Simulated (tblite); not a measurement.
**IPEA1-xTB run of CH2ClIO (SMILES OC(Cl)I)**

Aim: the vertical ionisation energy of CH2ClIO at IPEA1-xTB, from 2 runs. Input form: an ASE script.

The calculation is run with tblite 0.8.0.

31 further runs of the same task are left out: 31 set aside as unsound or not needed.

**1. The structure to begin with**

CH2ClIO has 6 atoms, charge 0, and is taken as a singlet. As SMILES, `OC(Cl)I`. The coordinates come from a PBE0-D4/def2-TZVP relaxation. This is one conformer, not always the lowest.

Bond lengths: O1–C2 1.350 Å, C2–Cl3 1.780 Å, C2–I4 2.183 Å, O1–H5 0.965 Å, C2–H6 1.085 Å. Angles: O1–C2–Cl3 113.0°, O1–C2–I4 112.5°, Cl3–C2–I4 109.3°, O1–C2–H6 109.0°, Cl3–C2–H6 107.7°, I4–C2–H6 105.0°, C2–O1–H5 109.9°.

**2. Energy and gradient at IPEA1-xTB**

File script.py:

```python
import json
import numpy as np
from ase import Atoms
from ase.units import Bohr
from tblite.ase import TBLite
from ase.units import Hartree
from ase.units import Debye

atoms = Atoms(["O", "C", "Cl", "I", "H", "H"], positions=Bohr * np.array([
    [0.414984, 2.005377, -0.905935],
    [-0.540840, -0.043464, 0.274766],
    [0.954501, -0.676900, 3.220471],
    [-0.406291, -3.430420, -2.077565],
    [2.190004, 1.756689, -1.240227],
    [-2.533178, 0.267774, 0.641373],
]))
start = atoms.get_positions()

atoms.calc = TBLite(
    method="IPEA1-xTB",
    multiplicity=1,
    accuracy=0.1,
    spin_polarization=1.0,
    verbosity=0,
)
print(f"Potential energy: {atoms.get_potential_energy() / Hartree:.6f} Eh")
print(f"Dipole: {np.linalg.norm(atoms.get_dipole_moment()) / Debye:.4f} D")
for a, q in zip(atoms, atoms.get_charges()):
    print(f"{a.symbol}{a.index + 1} {q:+.4f}")
print("Forces (eV/angstrom):")
for a, F in zip(atoms, atoms.get_forces()):
    print(f"{a.symbol:<2} {F[0]:11.6f} {F[1]:11.6f} {F[2]:11.6f}")
json.dump(dict(energy=atoms.get_potential_energy(), forces=atoms.get_forces().tolist(), dipole=atoms.get_dipole_moment().tolist(), charges=atoms.get_charges().tolist(),
               symbols=atoms.get_chemical_symbols(), start=start.tolist(), final=atoms.positions.tolist()), open("results.json", "w"))
```

On the command line:

```sh
$ python script.py
```

The log of the run:

```text
Potential energy: -16.592325 Eh
Dipole: 1.5695 D
O1 -0.2949
C2 +0.1345
Cl3 -0.1685
I4 -0.0175
H5 +0.2489
H6 +0.0975
Forces (eV/angstrom):
O    -0.075771   -1.114856    0.575052
C    -0.171795    0.338676   -0.293336
Cl   -0.254172    0.081990   -0.835858
I     0.249116    0.447918    0.397306
H     0.145848    0.175981   -0.099046
H     0.106775    0.070291    0.255882
```

Run time: 0.29 s. Hardware: 1 thread of Intel Xeon at 2.70GHz, shared host.

**3. The doublet cation, same level**

File geom.xyz:

```xyz
6

O      0.219600     1.061200    -0.479400
C     -0.286200    -0.023000     0.145400
Cl     0.505100    -0.358200     1.704200
I     -0.215000    -1.815300    -1.099400
H      1.158900     0.929600    -0.656300
H     -1.340500     0.141700     0.339400
```

File run.py:

```python
# IPEA1-xTB energy and gradient with ASE
import json
import numpy as np
from ase.io import read
from tblite.ase import TBLite
from ase.units import Debye

mol = read("geom.xyz")
start = mol.get_positions()

mol.calc = TBLite(
    method="IPEA1-xTB",
    charge=1,
    multiplicity=2,
    accuracy=0.1,
    spin_polarization=1.0,
    verbosity=0,
)
print(f"E: {mol.get_potential_energy():.6f} eV")
print(f"Dipole: {np.linalg.norm(mol.get_dipole_moment()) / Debye:.4f} D")
for a, q in zip(mol, mol.get_charges()):
    print(f"{a.symbol}{a.index + 1} {q:+.4f}")
print("Forces (eV/angstrom):")
for a, F in zip(mol, mol.get_forces()):
    print(f"{a.symbol:<2} {F[0]:11.6f} {F[1]:11.6f} {F[2]:11.6f}")
json.dump(dict(energy=mol.get_potential_energy(), forces=mol.get_forces().tolist(), dipole=mol.get_dipole_moment().tolist(), charges=mol.get_charges().tolist(),
               symbols=mol.get_chemical_symbols(), start=start.tolist(), final=mol.positions.tolist()), open("results.json", "w"))
```

On the command line:

```sh
$ python run.py
```

The log of the run:

```text
E: -436.712863 eV
Dipole: 2.7843 D
O1 -0.2063
C2 +0.1840
Cl3 +0.2051
I4 +0.3188
H5 +0.3135
H6 +0.1850
Forces (eV/angstrom):
O    -0.715518   -2.789060    0.895605
C     0.221758    3.165964    0.088633
Cl   -0.357726   -0.642512   -1.733847
I     0.494037   -0.000099    0.649051
H     0.405500    0.414626   -0.032469
H    -0.048050   -0.148919    0.133027
```

It took 1.1 s on 1 thread of Intel Xeon at 2.70GHz, shared host.

**4. Outcome**

Level: IPEA1-xTB.

| quantity | value |
| --- | --- |
| singlet CH2ClIO: total energy | -16.59232 Eh |
| singlet CH2ClIO: dipole moment | 1.57 D |
| singlet CH2ClIO: largest force on an atom | 1.257 eV/Å |
| doublet cation: total energy | -16.04890 Eh |
| doublet cation: largest force on an atom | 3.175 eV/Å |
| vertical ionisation energy (to the doublet cation) | 14.787 eV |

What this shows: Removing an electron at fixed nuclei costs 14.79 eV (341 kcal/mol). The largest force (singlet CH2ClIO) is 1.26 eV/Å: the shape isn't a stationary point for this species at this level. No empirical shift is applied, and without it xTB methods put this difference several eV too high. Mulliken charges (singlet CH2ClIO) run from -0.29 on O1 to +0.25 on H5.
